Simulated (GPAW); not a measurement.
The system is CdBr.

```
Cd Br
1.0
     0.00000    3.07239    3.07239
     3.07239    0.00000    3.07239
     3.07239    3.07239    0.00000
Cd Br
1 1
Cartesian
  0.0000 0.0000 0.0000
  3.0724 3.0724 3.0724
```

The cell was built by a generator and needn't be a form met in nature.

| Quantity | Value |
| --- | --- |
| Program | GPAW 26.7.0 |
| Task | relaxation of cell and atoms |
| Functional | revPBE |
| Dispersion | D3(BJ) |
| Potentials or basis | the program's PAW data sets (release 1.2.1) made for this functional |
| Cutoff | 600 eV |
| Basis | pw |
| k mesh | 8 × 8 × 8 |
| Occupations | fermi-dirac, width 0.05 eV |
| Spin | no spin polarisation |

At the start: pressure -0.9 GPa; volume 29.00 Å³/atom.

Question: Where does the relaxation end?

Answer: Over 3 steps the energy falls by 2.5 meV/atom and the volume is 28.11 Å³/atom (-3.1 %); space group Fm-3m (No. 225, to 0.05 Å).

Step by step:
| step | energy change (eV) | largest force (eV/Å) | pressure (GPa) | volume (Å³) |
| --- | --- | --- | --- | --- |
| 1 | 0.0000 | 0.0000 | -0.86 | 58.00 |
| 2 | -0.0010 | 0.0000 | -0.77 | 57.81 |
| 3 | -0.0049 | 0.0000 | 0.04 | 56.21 |

Final structure:
```
Cd Br
1.0
     0.00000    3.04043    3.04043
     3.04043    0.00000    3.04043
     3.04043    3.04043    0.00000
Cd Br
1 1
Direct
  0.00000 0.00000 0.00000
  0.50000 0.50000 0.50000
```

Caveat: the real-space grid changes only in steps as the cell moves; an odd number of electrons without spin polarisation forces a metal; a magnetic or distorted state may lie lower; pairwise dispersion overbinds metals, which lowers pressure and volume.

Timing: the revPBE+D3(BJ) cell relaxation behind this (2 atoms in its input) took 41 s of wall time on one thread of Arm Neoverse V2. The host was shared with other jobs.
